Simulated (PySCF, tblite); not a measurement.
# C₅H₉OPSi: geometry, infrared bands and NMR shifts

Wanted: the infrared bands and NMR shifts of C₅H₉OPSi (`CC#C[C@@H]1CO[Si@@H]1P`), by calculation.

The runs use tblite 0.8.0 and PySCF 2.14.0, with density-fitted response routines of our own; the level of theory stands in each step. All values are computed, except where a source is named. Atoms count from 0, in the outputs and in this text.

## (1) The starting structure

17 atoms, charge 0, multiplicity 1; geometry from: force field or distance geometry start.

Bonds of the start (Å): C0–C1 1.47, C1–C2 1.24, C2–C3 1.44, C3–C4 1.49, C4–O5 1.41, O5–Si6 1.73, Si6–P7 2.19, Si6–C3 1.84, C0–H8 1.09, C0–H9 1.14, C0–H10 1.11, C3–H11 1.11, C4–H12 1.11, C4–H13 1.10, Si6–H14 1.44, P7–H15 1.46, P7–H16 1.46.

## (2) Geometry optimisation with GFN2-xTB

The job: settings as JSON, then the geometry in Å.

```
{"job": {"kind": "relax", "xc": "GFN2-xTB", "basis": "xTB"}, "charge": 0, "multiplicity": 1}
C     -3.133500    -1.059700    -0.556700
C     -1.998300    -0.378900     0.084300
C     -1.039300     0.165300     0.647200
C      0.052800     0.834900     1.303800
C      0.906900     1.663400     0.409300
O      1.904200     1.540000     1.391600
Si     1.601800    -0.156300     1.277500
P      2.318300    -0.864800    -0.665600
H     -2.931600    -2.126600    -0.669100
H     -4.057800    -0.952200     0.096300
H     -3.400700    -0.537600    -1.494100
H     -0.195200     1.357800     2.249700
H      1.296300     1.144500    -0.489700
H      0.530800     2.680400     0.254400
H      1.948000    -0.948400     2.432800
H      2.688500    -2.279000    -0.633100
H      3.501700    -0.070900    -0.999100
```

Run with:

```bash
$ OMP_NUM_THREADS=1 python probes_run.py task.json out
```

The driver reads the jobs from task.json and runs them one after another.

Log:

```text
step      E/eV     max force
  0    -638.51530    5.004
  1    -639.01812   10.423
  2    -639.38296    7.169
  3    -639.85930    1.933
  4    -640.07707    1.001
  5    -640.27219    2.108
  6    -640.38633    1.608
  7    -640.47343    0.715
  8    -640.53843    0.899
  9    -640.59643    1.246
 10    -640.65103    1.007
 11    -640.69928    0.618
 12    -640.73426    0.583
 13    -640.77013    0.658
 14    -640.80627    0.624
 15    -640.83265    0.446
 16    -640.85075    0.277
 17    -640.86397    0.301
 18    -640.87638    0.339
 19    -640.89073    0.392
 20    -640.90713    0.381
 21    -640.92602    0.354
 22    -640.94670    0.362
 23    -640.96625    0.321
 24    -640.98358    0.354
 25    -640.99866    0.267
 26    -641.01154    0.227
 27    -641.02414    0.263
 28    -641.03702    0.267
 29    -641.04826    0.328
 30    -641.03830    0.797
 31    -641.06596    0.252
 32    -641.07414    0.222
 33    -641.09575    0.248
 34    -641.10037    0.214
 35    -641.10760    0.155
 36    -641.11193    0.199
 37    -641.11824    0.267
 38    -641.12253    0.241
 39    -641.12589    0.143
 40    -641.12843    0.160
 41    -641.13149    0.172
 42    -641.13534    0.212
 43    -641.13850    0.145
 44    -641.14093    0.102
 45    -641.14340    0.154
 46    -641.14645    0.163
 47    -641.15009    0.181
 48    -641.15347    0.168
 49    -641.15754    0.187
 50    -641.16112    0.145
 51    -641.16376    0.122
 52    -641.16528    0.088
 53    -641.16702    0.100
 54    -641.16884    0.115
 55    -641.17113    0.156
 56    -641.17312    0.119
 57    -641.17455    0.128
 58    -641.17550    0.090
 59    -641.17640    0.086
 60    -641.17717    0.062
 61    -641.17782    0.054
 62    -641.17824    0.051
 63    -641.17886    0.060
 64    -641.17944    0.064
 65    -641.17993    0.050
 66    -641.18026    0.050
 67    -641.18062    0.047
 68    -641.18111    0.063
 69    -641.18172    0.071
 70    -641.18229    0.058
 71    -641.18270    0.042
 72    -641.18302    0.041
 73    -641.18333    0.043
 74    -641.18365    0.043
 75    -641.18396    0.039
 76    -641.18427    0.036
 77    -641.18456    0.042
 78    -641.18486    0.046
 79    -641.18522    0.053
 80    -641.18565    0.060
 81    -641.18610    0.061
 82    -641.18645    0.040
 83    -641.18668    0.030
 84    -641.18685    0.029
 85    -641.18703    0.035
 86    -641.18721    0.033
 87    -641.18737    0.027
 88    -641.18750    0.031
 89    -641.18766    0.034
 90    -641.18783    0.032
 91    -641.18798    0.023
 92    -641.18810    0.022
 93    -641.18823    0.026
 94    -641.18842    0.030
 95    -641.18870    0.038
 96    -641.18913    0.044
 97    -641.18976    0.058
 98    -641.19061    0.070
 99    -641.19167    0.071
100    -641.19271    0.062
101    -641.19338    0.051
102    -641.19363    0.072
103    -641.19402    0.058
104    -641.19442    0.054
105    -641.19503    0.109
106    -641.19508    0.231
107    -641.19548    0.040
108    -641.19566    0.050
109    -641.19598    0.088
110    -641.19628    0.076
111    -641.19638    0.070
112    -641.19660    0.027
113    -641.19667    0.027
114    -641.19682    0.048
115    -641.19692    0.042
116    -641.19703    0.014
117    -641.19708    0.010
118    -641.19709    0.011
119    -641.19710    0.009
```

Along the way: (not every step is listed)

| step | energy from step 0 (eV) | largest force (eV/Å) |
| --- | --- | --- |
| 0 | 0.0000 | 5.0035 |
| 1 | -0.5028 | 10.4229 |
| 2 | -0.8677 | 7.1694 |
| 3 | -1.3440 | 1.9330 |
| 4 | -1.5618 | 1.0009 |
| 5 | -1.7569 | 2.1083 |
| 6 | -1.8710 | 1.6085 |
| 7 | -1.9581 | 0.7147 |
| 8 | -2.0231 | 0.8987 |
| 18 | -2.3611 | 0.3386 |
| 28 | -2.5217 | 0.2671 |
| 38 | -2.6072 | 0.2405 |
| 48 | -2.6382 | 0.1684 |
| 58 | -2.6602 | 0.0902 |
| 68 | -2.6658 | 0.0633 |
| 78 | -2.6696 | 0.0464 |
| 88 | -2.6722 | 0.0308 |
| 98 | -2.6753 | 0.0699 |
| 108 | -2.6804 | 0.0496 |
| 114 | -2.6815 | 0.0484 |
| 115 | -2.6816 | 0.0417 |
| 116 | -2.6817 | 0.0139 |
| 117 | -2.6818 | 0.0099 |
| 118 | -2.6818 | 0.0106 |
| 119 | -2.6818 | 0.0086 |

Close pairs (by a distance rule), those that changed most:

| bond | before (Å) | after (Å) | change (Å) |
| --- | --- | --- | --- |
| C3–Si6 | 1.839 | 1.927 | +0.088 |
| P7–H16 | 1.464 | 1.384 | -0.079 |
| P7–H15 | 1.462 | 1.385 | -0.078 |
| O5–Si6 | 1.727 | 1.655 | -0.072 |
| C0–H9 | 1.137 | 1.090 | -0.047 |
| C3–C4 | 1.489 | 1.534 | +0.045 |
| Si6–P7 | 2.189 | 2.231 | +0.042 |
| C1–C2 | 1.238 | 1.200 | -0.038 |

The final coordinates are the input of the step that follows.

## (3) Infrared spectrum with GFN2-xTB

The job: settings as JSON, then the geometry in Å.

```
{"job": {"kind": "ir", "xc": "GFN2-xTB", "basis": "xTB"}, "charge": 0, "multiplicity": 1}
C     -2.884308    -1.082552    -0.724682
C     -1.822472    -0.438433     0.018047
C     -0.967408     0.103200     0.663406
C      0.125732     0.726383     1.353716
C      0.613790     2.033037     0.716211
O      1.909837     1.647437     0.257885
Si     1.884424     0.107831     0.864670
P      1.931746    -1.424742    -0.756234
H     -2.629495    -2.126770    -0.905117
H     -3.819712    -1.037863    -0.166622
H     -3.021033    -0.583256    -1.683658
H     -0.086011     0.821361     2.417020
H      0.014051     2.358385    -0.134694
H      0.717184     2.852464     1.429049
H      2.811498    -0.005859     1.999802
H      1.901348    -2.495792     0.120723
H      3.313832    -1.442801    -0.829969
```

Log:

```text
mode    cm-1     km/mol
  1     -32.2      0.02
  2      31.0      4.96
  3      45.5      5.96
  4      69.0      1.24
  5     122.2      0.99
  6     144.8      0.29
  7     197.9     10.62
  8     251.1      6.61
  9     270.7      0.99
 10     367.1      7.91
 11     418.0     14.75
 12     468.4     13.67
 13     546.7     63.94
 14     584.7     41.35
 15     641.1    156.15
 16     676.6     54.37
 17     712.2     51.51
 18     717.0     95.81
 19     782.5     73.08
 20     868.8    145.81
 21     957.7     10.94
 22    1018.8     13.49
 23    1019.7     46.50
 24    1027.1      5.87
 25    1039.0      9.89
 26    1084.8     17.88
 27    1136.4     17.76
 28    1154.3      7.04
 29    1198.0     23.34
 30    1276.3      5.66
 31    1298.3     34.85
 32    1391.4      3.72
 33    1458.2      4.79
 34    1459.2      4.33
 35    1478.2      0.83
 36    2184.7    336.51
 37    2302.0     80.03
 38    2379.2    146.92
 39    2400.3      1.25
 40    2959.1     24.94
 41    2977.7     73.76
 42    2979.0     46.49
 43    2997.1     31.90
 44    3000.8     24.49
 45    3008.6     30.22
```

Which atoms move in the most intense modes:

| cm⁻¹ | km/mol | atoms |
| --- | --- | --- |
| 641 | 156.2 | H14 57 %, C3 12 %, H15 10 % |
| 717 | 95.8 | H16 29 %, H14 21 %, H15 21 %, Si6 13 % |
| 782 | 73.1 | C3 22 %, O5 15 %, C0 15 %, Si6 14 % |
| 869 | 145.8 | O5 44 %, Si6 19 %, H11 13 % |
| 2185 | 336.5 | H14 97 % |
| 2302 | 80.0 | H15 49 %, H16 48 % |
| 2379 | 146.9 | H16 49 %, H15 48 % |
| 2978 | 73.8 | H11 62 %, H13 23 % |

## (4) NMR shieldings: PBE0/pcSseg-1

Same as in step 3 but for these lines:

```diff
@@ -1,2 +1,2 @@
-{"job": {"kind": "ir", "xc": "GFN2-xTB", "basis": "xTB"}, "charge": 0, "multiplicity": 1}
+{"job": {"kind": "nmr", "xc": "PBE0", "basis": "pcSseg-1"}, "charge": 0, "multiplicity": 1}
 C     -2.884308    -1.082552    -0.724682
```

With the program's defaults for keys left out, this is: GIAO PBE0/pcSseg-1 NMR shielding, non-relativistic, gas phase.

Log:

```text
coarse grid: 15344 points
cycle   1  E = -901.1625541001  dE =  1.170e+00  |g| = 7.534e-01  |ddm| = 4.206e+00
cycle   2  E = -901.0046031330  dE =  1.580e-01  |g| = 1.185e+00  |ddm| = 2.970e+00
cycle   3  E = -901.2757356510  dE = -2.711e-01  |g| = 1.290e-01  |ddm| = 2.265e+00
cycle   4  E = -901.2788259426  dE = -3.090e-03  |g| = 4.898e-02  |ddm| = 2.403e-01
cycle   5  E = -901.2793543393  dE = -5.284e-04  |g| = 2.183e-02  |ddm| = 8.040e-02
cycle   6  E = -901.2794525585  dE = -9.822e-05  |g| = 8.438e-03  |ddm| = 2.224e-02
cycle   7  E = -901.2794704975  dE = -1.794e-05  |g| = 1.018e-03  |ddm| = 8.662e-03
cycle   8  E = -901.2794707646  dE = -2.671e-07  |g| = 2.313e-04  |ddm| = 1.550e-03
final grid: 139448 points
cycle   9  E = -901.3387546721  dE = -2.681e-05  |g| = 1.003e-02  |ddm| = 4.677e-02
cycle  10  E = -901.3387347841  dE =  1.989e-05  |g| = 1.452e-02  |ddm| = 2.707e-02
cycle  11  E = -901.3387746284  dE = -3.984e-05  |g| = 1.699e-03  |ddm| = 1.756e-02
cycle  12  E = -901.3387752382  dE = -6.098e-07  |g| = 3.412e-04  |ddm| = 2.097e-03
cycle  13  E = -901.3387752554  dE = -1.724e-08  |g| = 2.094e-04  |ddm| = 4.223e-04
cycle  14  E = -901.3387752658  dE = -1.040e-08  |g| = 3.826e-05  |ddm| = 1.950e-04
cycle  15  E = -901.3387752662  dE = -3.283e-10  |g| = 1.033e-05  |ddm| = 5.364e-05
converged SCF energy = -901.3387752662

GIAO shielding tensors (ppm)
atom      isotropic    diamagn.    paramagn.     s11        s22        s33       span
  0 C      181.748     253.303     -71.555    173.992    175.311    195.941     21.950
  1 C       99.015     268.241    -169.226     20.910     27.384    248.750    227.840
  2 C      102.479     260.178    -157.700     11.179     19.435    276.823    265.644
  3 C      159.871     256.510     -96.638    135.383    164.811    179.421     44.038
  4 C      106.932     249.791    -142.859     77.898     93.860    149.039     71.141
  5 O      289.158     395.651    -106.493    255.916    277.950    333.608     77.692
  6 Si     301.588     880.002    -578.415    232.349    317.533    354.881    122.532
  7 P      612.488     968.106    -355.618    551.560    617.334    668.569    117.009
  8 H       29.631      30.262      -0.631     24.137     28.653     36.103     11.966
  9 H       29.674      26.820       2.854     24.256     27.720     37.048     12.792
 10 H       29.574      30.107      -0.533     24.590     27.865     36.268     11.678
 11 H       28.682      30.933      -2.250     23.296     29.178     33.572     10.275
 12 H       26.845      31.384      -4.538     23.086     26.517     30.933      7.848
 13 H       26.574      29.778      -3.204     22.674     26.081     30.969      8.295
 14 H       24.989      29.141      -4.151     21.659     23.839     29.471      7.812
 15 H       30.881      30.192       0.689     25.938     27.491     39.214     13.276
 16 H       30.432      28.652       1.780     25.614     26.818     38.865     13.250
```

It took 64 s on 1 thread of Arm Neoverse N1, shared host; peak memory 0.86 GiB.

Shifts follow as δ = σ(reference) − σ, with reference shieldings (ppm) from runs at the same level and on the same kind of geometry: ¹H TMS 31.72, ¹³C TMS 186.9, ²⁹Si TMS 349.2, ¹⁷O H2O 336.1, ³¹P H3PO4 318.4. The references are single molecules in the gas phase, so shifts against H2O, NH3, PH3, H3PO4 or CFCl3 are not on the usual liquid scales and can be off by tens of ppm. Atoms listed in one row are averaged.

| atoms | environment | σ (ppm) | δ (ppm) | δ scaled to CDCl3 |
| --- | --- | --- | --- | --- |
| C1 | alkyne carbon | 99.0 | 87.9 | 83.9 |
| C2 | alkyne carbon | 102.5 | 84.4 | 80.5 |
| C4 | sp3 CH2 bonded to O | 106.9 | 80.0 | 76.2 |
| C3 | propargylic sp3 CH bonded to Si | 159.9 | 27.1 | 24.5 |
| C0 | propargylic methyl carbon | 181.7 | 5.2 | 3.1 |
| H14 | hydrogen on a silicon bonded to C, O, P, in a 4-membered ring | 24.99 | 6.73 | – |
| H13 | hydrogen on an sp3 CH2 bonded to O | 26.57 | 5.14 | 4.95 |
| H12 | hydrogen on an sp3 CH2 bonded to O | 26.85 | 4.87 | 4.70 |
| H11 | hydrogen on a propargylic sp3 CH bonded to Si | 28.68 | 3.03 | 2.97 |
| H8, H9, H10 | hydrogen on a propargylic methyl carbon | 29.63 | 2.09 | 2.08 |
| H15, H16 | hydrogen on a phosphorus bonded to Si | 30.66 | 1.06 | – |
| O5 | oxygen bonded to C, Si, in a 4-membered ring | 289.2 | 46.9 | – |
| Si6 | silicon bonded to C, O, P, H, in a 4-membered ring | 301.6 | 47.6 | – |
| P7 | phosphorus bonded to Si, 2 H | 612.5 | -294.1 | – |

The scaled column applies a straight-line fit of computed shieldings to shifts measured in CDCl3 (root-mean-square error 0.16 ppm for H, 1.9 ppm for C).

The run also stored atomic charges by several schemes (e):

| atoms | Mulliken | IAO | Hirshfeld | ESP fit |
| --- | --- | --- | --- | --- |
| C0 | -0.19 | -0.43 | -0.10 | -0.66 |
| C1 | -0.34 | -0.07 | -0.06 | 0.24 |
| C2 | 0.10 | -0.08 | -0.08 | -0.44 |
| C3 | -0.61 | -0.41 | -0.11 | 0.04 |
| C4 | 0.17 | -0.04 | 0.01 | -0.05 |
| O5 | -0.60 | -0.68 | -0.26 | -0.41 |
| Si6 | 0.80 | 0.98 | 0.38 | 0.61 |
| P7 | -0.21 | -0.09 | 0.00 | -0.30 |

Mayer bond orders: C0–C1 1.23, C1–C2 2.57, C2–C3 1.06, C3–C4 0.98, C4–O5 0.89, O5–Si6 1.03, Si6–P7 1.01, Si6–C3 0.85.

Ring of atoms C3, C4, O5, Si6: NICS(0) -0.5, NICS(1) 0.6, NICS(1)zz 3.6 ppm (means of both faces).

## (5) Outcome

| quantity | value |
| --- | --- |
| strongest single infrared mode (GFN2-xTB) | 2185 cm⁻¹, 337 km/mol |
| zero-point energy (GFN2-xTB) | 75.9 kcal/mol |
| ¹³C shifts against TMS (PBE0/pcSseg-1) | 87.9, 84.4, 80.0, 27.1, 5.2 ppm |
| ¹H shifts against TMS (PBE0/pcSseg-1, means over atoms taken as alike) | 6.73, 5.14, 4.87, 3.03, 2.09, 1.06 ppm |
| ¹⁷O shifts against H2O (PBE0/pcSseg-1) | 46.9 ppm |
| ²⁹Si shifts against TMS (PBE0/pcSseg-1) | 47.6 ppm |
| ³¹P shifts against H3PO4 (PBE0/pcSseg-1) | -294.1 ppm |

**Reading.** Over 119 steps the energy fell by 2.682 eV; of the close pairs, C3–Si6 changed most, 1.839 to 1.927 Å. The lowest mode is imaginary (32i cm⁻¹), so the xTB geometry is not a minimum. The strongest single mode, at 2185 cm⁻¹, moves mainly H14. Unscaled tight-binding wavenumbers are off by several per cent, some by more. Its intensities can rank the bands wrongly. At PBE0/pcSseg-1: The widest tensor belongs to C2: span 266 ppm, with a paramagnetic part of -158 ppm.
